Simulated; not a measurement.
# ZnAuC2N2: from a guess to a relaxed structure

Where does this trial cell of ZnAuC2N2 go when cell and atoms are let free?

Program: an electronic-structure code. Level of theory: DFT PBE, scalar-relativistic, plane waves, PAW. These are calculated values, not measurements.

### 1 The starting structure

The structure is triclinic, space group P-1 (No. 2). Conventional cell: a = 3.769 Å, b = 4.006 Å, c = 9.110 Å, α = 82.29°, β = 84.56°, γ = 65.11°. Around Zn (site symmetry -1) lie 2 C at 1.92 Å. C (site symmetry 1) has 1 N at 1.17 Å and 1 Zn at 1.92 Å in its first shell of neighbours. Around Au (site symmetry -1) lie 2 N at 2.01 Å. N (site symmetry 1) is surrounded by 1 C at 1.17 Å and 1 Au at 2.01 Å.

Coordinates:

```
Zn C Au N
1.0
     3.76893    0.00000    0.00000
     1.68605    3.63438    0.00000
     0.86327    0.94617    9.01925
Zn C Au N
1 2 1 2
Cartesian
  0.0000 0.0000 0.0000
  2.7788 3.7188 7.3223
  3.5395 0.8618 1.6969
  3.1591 2.2903 4.5096
  2.9188 3.1928 6.2867
  3.3994 1.3878 2.7326
```

The cell is invented: packed cyanide-bridged chains (P-1, No. 2). The dimensions are guesses.

### 2 Probe: one point on a coarse mesh

Input file input.yaml:

```yaml
crystal:
  lattice:
    - [3.76893453, 0.0, 0.0]
    - [1.68605213, 3.63438007, 0.0]
    - [0.86326955, 0.94617466, 9.01924519]
  atoms:
    - { symbol: Zn, position: [0.0, 0.0, 0.0] }
    - { symbol: C, position: [0.18814408, 0.81185592, 0.81185592] }
    - { symbol: C, position: [0.81185592, 0.18814408, 0.18814408] }
    - { symbol: Au, position: [0.5, 0.5, 0.5] }
    - { symbol: "N", position: [0.3029738, 0.6970262, 0.6970262] }
    - { symbol: "N", position: [0.6970262, 0.3029738, 0.3029738] }
basis:
  ecutwfc: 420
kpoints:
  mp_grid: { grid: [6, 6, 2] }
hamiltonian:
  xc: pbe
scf:
  occupations: { method: gaussian, width: 0.1 }
  lower_state_search: "off"
output:
  forces: true
  stress: true
  eigenvalues: true
```

Command:

```sh
> dft run input.yaml --threads 1 --pin off --max-ram 2560MiB --backend cpu --events-out ev --progress --plain --runs-dir out
```

Log, shortened:

```text
Warning: RAYON_NUM_THREADS=1 ignored (pool sized by the plan → 1); use --threads N
[...]
Pseudopotentials: kind: paw
Pseudopotential: Zn, paw, valence charge 12, recommended cutoff 420 eV (normal), Zn.paw
Pseudopotential: C, paw, valence charge 4, recommended cutoff 420 eV (normal), C.paw
Pseudopotential: Au, paw, valence charge 19, recommended cutoff 420 eV (normal), Au.paw
Pseudopotential: N, paw, valence charge 5, recommended cutoff 420 eV (normal), N.paw
Functional definition: PBE
[...]
Crystal: 6 atoms, lattice volume = 123.543 Å³
Basis set: ecut = 420 eV, 2411 PW (Γ), exchange–correlation on 54×54×128 points (8 copies of the dense FFT grid, shifted against one another)
[...]
SCF converged after 9 iterations
Free energy (F): -17734.423024 eV
[...]
E sigma→0 (E₀):  -17734.418428 eV
Entropy (-TS):   -0.009192 eV (-1.532 meV/atom)
Fermi energy:    4.941251 eV
[...]
--- Forces (eV/Å), atoms counted from 1 ---
  atom   1  Zn     0.00000000     0.00000000     0.00000000
  atom   2  C     -0.09679718     0.36169302     1.03239379
  atom   3  C      0.09679718    -0.36169302    -1.03239379
  atom   4  Au     0.00000000     0.00000000     0.00000000
  atom   5  N      0.12516884    -0.47942005    -1.20409405
  atom   6  N     -0.12516884     0.47942005     1.20409405
[...]
--- Stress (GPa, compression-positive) ---
       -1.548236       0.594774       1.168731
        0.594773      -2.854403      -4.394803
        1.168731      -4.394802      -6.263146
  P = ⅓ Tr σ = -3.5553 GPa (-35.553 kbar)
--- Band table (eV; the first three rows and the last of 40) ---
[...]
```

It took 10 s on 1 thread of Intel Xeon at 2.80GHz (Skylake/Cascade Lake), shared host; peak memory 0.51 GiB.

From the probe: pressure -3.6 GPa, largest force 1.30 eV/Å, gap on this mesh none (metal). A guess like this is first relaxed loosely on the coarse mesh.

### 3 Spin check on a coarse mesh

input.yaml, as its differences from that of step 2:

```diff
@@ -9,3 +9,3 @@
     - { symbol: C, position: [0.81185592, 0.18814408, 0.18814408] }
-    - { symbol: Au, position: [0.5, 0.5, 0.5] }
+    - { symbol: Au, position: [0.5, 0.5, 0.5], spin: 1.0 }
     - { symbol: "N", position: [0.3029738, 0.6970262, 0.6970262] }
@@ -25 +25,4 @@
   eigenvalues: true
+  populations: true
+magnetization:
+  spin_polarized: true
```

Command:

```sh
> dft run input.yaml --threads 1 --pin off --max-ram 2560MiB --backend cpu --events-out ev --progress --plain --runs-dir out
```

Log, shortened:

```text
[...]
SCF converged after 19 iterations
Magnetization: -0.0000 μB (24.5000 up, 24.5000 down)
Absolute magnetization: 0.0000 μB (∫|ρ↑−ρ↓|, with the PAW one-centre terms)
Spin contamination: 0.0000 ħ² per cell (⟨S²⟩ above its minimum at these occupations)
[...]
        1.168714      -4.394800      -6.263229
  P = ⅓ Tr σ = -3.5553 GPa (-35.553 kbar)
--- Band table (eV; the first three rows and the last of 80) ---
[...]
--- Löwdin populations: 6 sites ---
  site symbol       q [e]    m [muB]
     0     Zn     10.6727    -0.0000
     1      C      4.3666    -0.0000
     2      C      4.3666    -0.0000
     3     Au     18.4895    -0.0000
     4      N      5.2435    -0.0000
     5      N      5.2435    -0.0000
  spilling = 0.012603 (of n_electrons = 49.000000)
```

Wall time 22 s (1 thread of Intel Xeon at 2.80GHz (Skylake/Cascade Lake), shared host); peak memory 0.59 GiB.

Per atom:

```csv
atom,Löwdin electrons
Zn1,10.67
C2,4.37
C3,4.37
Au4,18.49
N5,5.24
N6,5.24
```

The Löwdin counts miss 0.62 of the 49 electrons, which the atomic orbitals do not span, so they are no charges.

The same cell is solved with trial moments on Au. The largest site moment that stays is 0.00 μB and the cell's total 0.00 μB. The workflow keeps spin only above 0.25 μB on a site, so the next run goes without spin.

[end of part 1 of 4]
